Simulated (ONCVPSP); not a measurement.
# Pseudopotential generation for Zn: ONCV, Wu-Cohen

Do these settings give a usable potential? It is generated, then checked for transferability, scattering, ghosts and hardness.

Program: ONCVPSP 4.0.1. Reference atom: Wu-Cohen, scalar-relativistic, spherical and spin-unpolarised. All values are calculated.

## Step 1: The design

The settings as typed:

- element: zinc (Zn, Z = 30)
- type: optimised norm-conserving Vanderbilt (ONCV)
- frozen core: [Ar]
- valence charge: 12
- reference configuration: 3d10 4s1 (charge +1)
- partial waves: 4s: rc 2.15 bohr, ncon 4, nbas 7, qcut 3.2 1/bohr, 3 projectors, debl 2.3 Ha; p scattering state at 0.07 Ha: rc 1.85 bohr, ncon 4, nbas 7, qcut 4 1/bohr, 2 projectors, debl 3.5 Ha; 3d: rc 0.85 bohr, ncon 3, nbas 8, qcut 16.7 1/bohr, 1 projector
- local potential: polynomial inside 0.60 bohr (lpopt 2, dvloc0 -1 Ha)
- core correction: Teter function fitted to the true core (icmod 2), fcfact 0.15

The nodes and maxima of the atom's own shells, from an earlier all-electron run, set the scale for the radii.

All-electron outer shells of the reference configuration (Wu-Cohen, scalar-relativistic, ld1.x):

```
shell  level (eV)  outermost node (bohr)  outermost maximum (bohr)
   3p      -93.03                   0.25                      0.59
   3d      -19.82                      –                      0.57
   4s      -14.00                   0.84                      1.99
   4p       -7.69                   0.91                      2.52
```

## Step 2: Generating the potential

File Zn.dat:

```
# ATOM AND REFERENCE CONFIGURATION
# atsym  z   nc   nv     iexc    psfile
  Zn 30.00    5    2  -118130      upf
#
#   n    l    f
    1    0    2.00
    2    0    2.00
    2    1    6.00
    3    0    2.00
    3    1    6.00
    3    2   10.00
    4    0    1.00
#
# PSEUDOPOTENTIAL AND OPTIMIZATION
# lmax
    2
#
#   l,   rc,      ep,       ncon, nbas, qcut
    0    2.15    0.00    4    7    3.20
    1    1.85    0.07    4    7    4.00
    2    0.85    0.00    3    8   16.70
#
# LOCAL POTENTIAL
# lloc, lpopt,  rc(5),   dvloc0
    4    2    0.60   -1.00
#
# VANDERBILT-KLEINMAN-BYLANDER PROJECTORs
# l, nproj, debl
    0    3    2.30
    1    2    3.50
    2    1    3.60
#
# MODEL CORE CHARGE
# icmod, fcfact, rcfact
    2    0.15    1.00
#
# LOG DERIVATIVE ANALYSIS
# epsh1, epsh2, depsh
   -2.00    5.00    0.02
#
# OUTPUT GRID
# rlmax, drl
    6.00    0.01
#
# TEST CONFIGURATIONS
# ncnf
    4
# nvcnf
#   n    l    f
    2
    3    2   10.00
    4    0    2.00
#
    2
    3    2   10.00
    4    0    0.00
#
    2
    3    2    9.00
    4    0    0.00
#
    3
    3    2   10.00
    4    0    1.00
    4    1    1.00
#
```

Command:

```
$ oncvpsp.x < Zn.dat > Zn.out
```

Output in Zn.out (without the consistency checks and plot data):

```text
ONCVPSP  (Optimized Norm-Conservinng Vanderbilt PSeudopotential)
scalar-relativistic version 4.0.1

#   n    l    f        energy (Ha)
    1    0    2.00    -3.5033244E+02
    2    0    2.00    -4.2901781E+01
    2    1    6.00    -3.7251014E+01
    3    0    2.00    -5.0970937E+00
    3    1    6.00    -3.4188822E+00
    3    2   10.00    -7.2852745E-01
    4    0    1.00    -5.1455689E-01

Reference configufation results
  iterations    29
  all-electron total energy (Ha)   -1.79519450D+03

Begin loop to  construct optimized pseudo wave functions
and semi-local pseudopoentials for all angular momenta

   Wellstate for l =  0  n =  6
     eigenvalue =   1.7854
     asymptotic potential =   2.2854
     half-point radius =  3.9025

   Wellstate for l =  0  n =  7
     eigenvalue =   4.0854
     asymptotic potential =   4.5854
     half-point radius =  3.6800

Calculating optimized projector #   1

 for l=   0

    Fraction of norm inside rc  0.453820
    Optimizing pswf for qcut=   3.20 a_B^-1,  ecut=   5.11 Ha
    Residual kinetic energy error=  1.93D-03 Ha

    Energy error per electron        Cutoff
         Ha          eV             Ha
         0.01000     0.27211        3.55
         0.00100     0.02721        6.70
         0.00010     0.00272       22.75
         0.00001     0.00027       27.48

Calculating optimized projector #   2

 for l=   0

    Fraction of norm inside rc  0.116392
    Optimizing pswf for qcut=   3.20 a_B^-1,  ecut=   5.11 Ha
    Residual kinetic energy error=  3.09D-02 Ha

    Energy error per electron        Cutoff
         Ha          eV             Ha
         0.01000     0.27211        5.95
         0.00100     0.02721       15.02
         0.00010     0.00272       30.46
         0.00001     0.00027       35.71

Calculating optimized projector #   3

 for l=   0

    Fraction of norm inside rc  0.122006
    Optimizing pswf for qcut=   3.20 a_B^-1,  ecut=   5.11 Ha
    Residual kinetic energy error=  2.64D-01 Ha

    Energy error per electron        Cutoff
         Ha          eV             Ha
         0.01000     0.27211       12.55
         0.00100     0.02721       26.26
         0.00010     0.00272       34.71
         0.00001     0.00027       50.36

WARNING wellstate: moderately localized bound state found for n= 4 l=  1
WARNING scattering state with energy  0.05000000
WARNING will be used for the first projector

   Wellstate for l =  1  n =  5
     eigenvalue =   0.0500
     asymptotic potential =   0.5500
     half-point radius =  8.8344

   Wellstate for l =  1  n =  6
     eigenvalue =   3.5500
     asymptotic potential =   4.0500
     half-point radius =  3.0967

Calculating optimized projector #   1

 for l=   1

    Fraction of norm inside rc  0.077603
    Optimizing pswf for qcut=   4.01 a_B^-1,  ecut=   8.03 Ha
    Residual kinetic energy error=  7.81D-05 Ha

    Energy error per electron        Cutoff
         Ha          eV             Ha
         0.01000     0.27211        1.48
         0.00100     0.02721        5.05
         0.00010     0.00272        7.76
         0.00001     0.00027       16.19

Calculating optimized projector #   2

 for l=   1

    Fraction of norm inside rc  0.110763
    Optimizing pswf for qcut=   4.01 a_B^-1,  ecut=   8.03 Ha
    Residual kinetic energy error=  3.35D-02 Ha

    Energy error per electron        Cutoff
         Ha          eV             Ha
         0.01000     0.27211       10.28
         0.00100     0.02721       46.69
         0.00010     0.00272       59.55
         0.00001     0.00027       79.37

Calculating optimized projector #   1

 for l=   2

    Fraction of norm inside rc  0.571281
    Optimizing pswf for qcut=  16.71 a_B^-1,  ecut= 139.53 Ha
    Residual kinetic energy error=  1.23D-05 Ha

    Energy error per electron        Cutoff
         Ha          eV             Ha
         0.01000     0.27211       96.36
         0.00100     0.02721      113.70
         0.00010     0.00272      127.25
         0.00001     0.00027      144.20

Construct Vanderbilt / Kleinmman-Bylander projectors

B matrix Hermiticity error, ll=   0
   1   2   -1.0880E-04
   1   3    1.5263E-04
   2   3    1.0863E-04

  Orthonormal projector coefficients  1.7255E+01  2.6609E+00  5.7752E-01

B matrix Hermiticity error, ll=   1
   1   2    1.0499E-04

  Orthonormal projector coefficients  8.8265E+00  9.2084E-01

Model core correction analysis
  based on d2Exc/dn_idn_j

d2excae - all-electron derivatives

   -2.764783D-02   -8.336723D-03
   -8.330286D-03   -5.094170D-02

d2excps - pseudofunction derivatives with no core correction

   -4.560244D-02   -9.064075D-03
   -9.056866D-03   -5.098249D-02

rms 2nd derivative error    8.992034E-03

amplitude prefactor, scale prefactor
    0.6369    1.8147

d2excps - pseudofunction derivatives with core correction

   -4.105148D-02   -8.570774D-03
   -8.564212D-03   -5.110403D-02

rms 2nd derivative error    6.704357E-03

Pseudoatom total energy  -62.413280

Diagnostic tests using Vanderbilt-Kleinman-Bylander pseudopotentials
  1 or more projectors used as specified by nproj input data

   l    rcore       rmatch      e in        delta e   norm test  slope test

   0   2.1610997   2.2267154  -0.5145569  -0.0000029   0.9999632   0.9999578
   0   2.1610997   2.2267154   1.7854431   0.0000148   1.0001862   1.0001862
   0   2.1610997   2.2267154   4.0854431   0.0000793   1.0002401   1.0002401

   1   1.8609097   1.9174109   0.0500000   0.0000048   1.0000460   1.0000460
   1   1.8609097   1.9174109   3.5500000   0.0000188   1.0000604   1.0000604

   2   0.8550427   0.8810036  -0.7285275  -0.0000630   0.9999947   0.9999112

 Testing for bound ghosts
   n   l    E NL Schr. Eq   E Basis Diag.   E Cutoff

   1   0       -0.514560       -0.513015     55.89

   2   1       -0.282889       -0.253514     63.66

   3   2       -0.728590       -0.697282    352.47

 Testing for highly-localized positive-energy ghosts
       l    <radius>/rc     E Basis Diag.   E Cutoff

       1        0.344938        2.444419     63.66  WARNING - GHOST(+)

Test configuration 0

   n   l     f        eae           eps        diff
   1   0  2.0000 -350.33244034
   2   0  2.0000  -42.90178116
   2   1  6.0000  -37.25101374
   3   0  2.0000   -5.09709368
   3   1  6.0000   -3.41888219
   3   2 10.0000   -0.72852745   -0.72859046   -6.30D-05
   4   0  1.0000   -0.51455689   -0.51455978   -2.89D-06

    Total energies and differences
      AE_ref= -1.79519450D+03  AE_tst= -1.79519450D+03  dif=  0.00D+00
      PS_ref= -6.24132800D+01  PS_tst= -6.24132800D+01  dif= -4.97D-14
      PSP excitation error=  4.97D-14

Test configuration 1

   n   l     f        eae           eps        diff
   1   0  2.0000 -349.97464365
   2   0  2.0000  -42.55160538
   2   1  6.0000  -36.90018941
   3   0  2.0000   -4.74080491
   3   1  6.0000   -3.06203742
   3   2 10.0000   -0.37396452   -0.37548342   -1.52D-03
   4   0  2.0000   -0.22116355   -0.22080031    3.63D-04

    Total energies and differences
      AE_ref= -1.79519450D+03  AE_tst= -1.79555918D+03  dif= -3.65D-01
      PS_ref= -6.24132800D+01  PS_tst= -6.27777662D+01  dif= -3.64D-01
      PSP excitation error= -1.94D-04

Test configuration 2

psatom: WARNING lschvkbb convergence error n,l,iter=   1   0  26
ea(ii),et,emin,emax -6.546333E-01 -6.613091E-01 -6.613091E-01 -6.613091E-01
run_config: WARNING for fully non-local PS atom, stg. 1
 WARNING no output for configuration 3

Test configuration 3

psatom: WARNING lschvkbb convergence error n,l,iter=   1   0   7
ea(ii),et,emin,emax -5.596049E-01 -5.815680E-01 -5.815680E-01 -5.815680E-01
run_config: WARNING for fully non-local PS atom, stg. 1
 WARNING no output for configuration 4

Test configuration 4

   n   l     f        eae           eps        diff
   1   0  2.0000 -350.05647229
   2   0  2.0000  -42.62903801
   2   1  6.0000  -36.97789792
   3   0  2.0000   -4.82257111
   3   1  6.0000   -3.14404179
   3   2 10.0000   -0.45411259   -0.45554362   -1.43D-03
   4   0  1.0000   -0.27301639   -0.27283798    1.78D-04
   4   1  1.0000   -0.07595120   -0.07606971   -1.19D-04

    Total energies and differences
      AE_ref= -1.79519450D+03  AE_tst= -1.79536906D+03  dif= -1.75D-01
      PS_ref= -6.24132800D+01  PS_tst= -6.25880486D+01  dif= -1.75D-01
      PSP excitation error=  2.08D-04
```

It took 2.7 s on 1 thread, shared host.

The projector energies used in the p channel were 0.050, 3.550 Ha; the program set a typed value aside.

Partial waves on a coarse radial grid (AE all-electron, PS pseudo):

| r (bohr) | 4s AE | 4s PS | 3d AE | 3d PS |
| --- | --- | --- | --- | --- |
| 0.108 | 0.1403 | 0.0112 | 0.1451 | 0.0484 |
| 0.215 | 0.1214 | 0.0278 | 0.4974 | 0.3023 |
| 0.322 | -0.1190 | 0.0530 | 0.8004 | 0.7009 |
| 0.430 | -0.2824 | 0.0872 | 0.9760 | 1.0145 |
| 0.538 | -0.3103 | 0.1279 | 1.0374 | 1.1112 |
| 0.645 | -0.2409 | 0.1722 | 1.0248 | 1.0618 |
| 0.752 | -0.1200 | 0.2192 | 0.9722 | 0.9779 |
| 0.860 | 0.0206 | 0.2690 | 0.9006 | 0.9006 |
| 0.968 | 0.1598 | 0.3216 | 0.8230 | 0.8230 |
| 1.075 | 0.2859 | 0.3768 | 0.7467 | 0.7467 |
| 1.182 | 0.3953 | 0.4347 | 0.6742 | 0.6742 |
| 1.290 | 0.4874 | 0.4942 | 0.6064 | 0.6064 |
| 1.398 | 0.5613 | 0.5522 | 0.5444 | 0.5444 |
| 1.505 | 0.6178 | 0.6047 | 0.4886 | 0.4886 |
| 1.612 | 0.6595 | 0.6487 | 0.4382 | 0.4382 |
| 1.720 | 0.6883 | 0.6819 | 0.3925 | 0.3925 |
| 1.828 | 0.7055 | 0.7029 | 0.3514 | 0.3514 |
| 1.935 | 0.7128 | 0.7122 | 0.3148 | 0.3148 |
| 2.042 | 0.7120 | 0.7119 | 0.2820 | 0.2820 |
| 2.150 | 0.7043 | 0.7043 | 0.2523 | 0.2523 |
| 2.258 | 0.6909 | 0.6910 | 0.2256 | 0.2256 |
| 2.365 | 0.6732 | 0.6732 | 0.2019 | 0.2019 |
| 2.472 | 0.6520 | 0.6520 | 0.1806 | 0.1806 |
| 2.580 | 0.6278 | 0.6278 | 0.1613 | 0.1613 |
| 2.688 | 0.6016 | 0.6016 | 0.1440 | 0.1440 |
| 2.795 | 0.5743 | 0.5744 | 0.1287 | 0.1286 |

Densities times 4π (e/bohr³); a dash where the program caps the true core:

| r (bohr) | pseudo valence | true core | model core |
| --- | --- | --- | --- |
| 0.108 | 2.014 | – | 7.534 |
| 0.322 | 47.39 | 133.9 | 6.644 |
| 0.538 | 42.73 | 46.84 | 5.137 |
| 0.752 | 17 | 19.11 | 3.477 |
| 0.968 | 7.34 | 5.849 | 2.021 |
| 1.182 | 3.389 | 1.664 | 1.001 |
| 1.398 | 1.672 | 0.4587 | 0.4038 |
| 1.612 | 0.9009 | 0.1282 | 0.128 |
| 1.828 | 0.5173 | 0.03579 | 0.02795 |
| 2.042 | 0.3123 | 0.01024 | 0.003197 |
| 2.258 | 0.1935 | 0.002929 | 1.446e-05 |
| 2.472 | 0.123 | 0.0008564 | 0.0001468 |
| 2.688 | 0.07881 | 0.0002496 | 0.000106 |

## Step 3: The configuration tests of the same run

2 tests gave no usable energy difference (3d10 4s0; 3d9 4s0).

Excitation and ionisation energies from 3d10 4s1, with the error of the potential.

| valence configuration | charge | ΔE all-electron (eV) | error AE − PS (meV) |
| --- | --- | --- | --- |
| 3d10 4s2 | 0 | -9.923 | -5.3 |
| 3d10 4s1 4p1 | 0 | -4.750 | +5.7 |

## Step 4: Logarithmic derivatives

Taken from the files of the generation run. The phase is arctan(r·R′/R) of the radial function R, unwrapped, with energies in Ha. A pole is an energy at which the radial function vanishes at the test radius. The pseudo phase is shifted by a multiple of π to meet the all-electron one at the reference energy. Levels narrower than the energy grid can be missing from the poles. The last column is the largest difference on the grid between −0.5 and +0.5 Ha.

| channel | radius (bohr) | reference (Ha) | poles AE | poles PS | window around the reference with phases within 0.05 rad (Ha) | largest difference near zero (rad) |
| --- | --- | --- | --- | --- | --- | --- |
| s | 2.19 | -0.51 | 0.77 | 0.77 | the whole range | 0.000 |
| p | 1.88 | 0.05 | 2.59 | 2.34, 2.67 | below 2.4 | 0.005 |
| d | 0.87 | -0.73 | 2.65 | 2.77 | the whole range | 0.002 |

Phases (rad) along the scan:

| E (Ha) | p AE | p PS | d AE | d PS |
| --- | --- | --- | --- | --- |
| -1.98 | 1.159 | 1.139 | -0.448 | -0.445 |
| -1.62 | 1.077 | 1.060 | -0.655 | -0.653 |
| -1.26 | 0.952 | 0.936 | -0.831 | -0.831 |
| -0.90 | 0.736 | 0.723 | -0.976 | -0.976 |
| -0.54 | 0.333 | 0.324 | -1.093 | -1.093 |
| -0.18 | -0.293 | -0.294 | -1.187 | -1.187 |
| 0.18 | -0.821 | -0.821 | -1.265 | -1.264 |
| 0.54 | -1.115 | -1.117 | -1.330 | -1.328 |
| 0.90 | -1.278 | -1.281 | -1.385 | -1.382 |
| 1.26 | -1.379 | -1.383 | -1.432 | -1.428 |
| 1.62 | -1.448 | -1.455 | -1.473 | -1.468 |
| 1.98 | -1.501 | -1.510 | -1.510 | -1.504 |
| 2.34 | -1.544 | -1.570 | -1.544 | -1.536 |
| 2.70 | -1.582 | -4.717 | -1.575 | -1.565 |
| 3.06 | -1.618 | -4.758 | -1.603 | -1.592 |
| 3.42 | -1.654 | -4.796 | -1.631 | -1.617 |
| 3.78 | -1.694 | -4.836 | -1.657 | -1.642 |
| 4.14 | -1.743 | -4.884 | -1.683 | -1.665 |
| 4.50 | -1.809 | -4.947 | -1.709 | -1.687 |
| 4.86 | -1.909 | -5.042 | -1.735 | -1.710 |

## Step 5: Convergence and ghost test

Read off the output, the cutoffs (Ha) at which the residual kinetic energy of the hardest occupied pseudo-wave falls to 1 and 0.1 mHa per electron: 114 Ha and 127 Ha.

The program's own ghost test: no bound ghost flagged; GHOST(+) flagged for p at 66.5 eV.

Cutoff (Ha) at which the first wave of each channel reaches a given error (Ha per electron):

| error | s | p | d |
| --- | --- | --- | --- |
| 1.0e-02 | 3.5 | 1.5 | 96.4 |
| 3.2e-03 | 4.7 | 2.0 | 105.6 |
| 1.0e-03 | 6.7 | 5.0 | 113.7 |
| 3.2e-04 | 18.4 | 6.6 | 121.4 |
| 1.0e-04 | 22.7 | 7.8 | 127.3 |
| 3.2e-05 | 25.4 | 9.8 | 133.3 |
| 1.0e-05 | 27.5 | 16.2 | 144.2 |

## Step 6: What came out

| quantity | value |
| --- | --- |
| cutoffs for 1 and 0.1 mHa per electron, occupied waves | 114 Ha and 127 Ha |
| bound ghosts | none found |
| GHOST(+) flags | p at 67 eV |
| largest test error (AE − PS) | +5.7 meV, for 3d10 4s1 4p1 (2 tests unsolved) |
| largest phase difference near zero energy, channels read | 0.005 rad |
| rms error of d²Exc/dn², without and with the model core | 8.99 and 6.70 mHa |
| projector energies reset by the program | p: 0.050, 3.550 Ha |

**Reading.** By total energies transferability is good where solved: the largest error is 5.7 meV on 4.8 eV, for 3d10 4s1 4p1. Of the tests 2 gave no usable energy difference, which is a warning in itself. By its cutoff, 114 Ha for the looser tolerance, it is very hard. At the looser tolerance the 3d wave is the slowest; 4s needs 7 Ha. It is free of bound ghosts as far as tested. Near zero energy the phases of the channels with partial waves agree within 0.005 rad. The program also flags highly localised states, GHOST(+) (p).
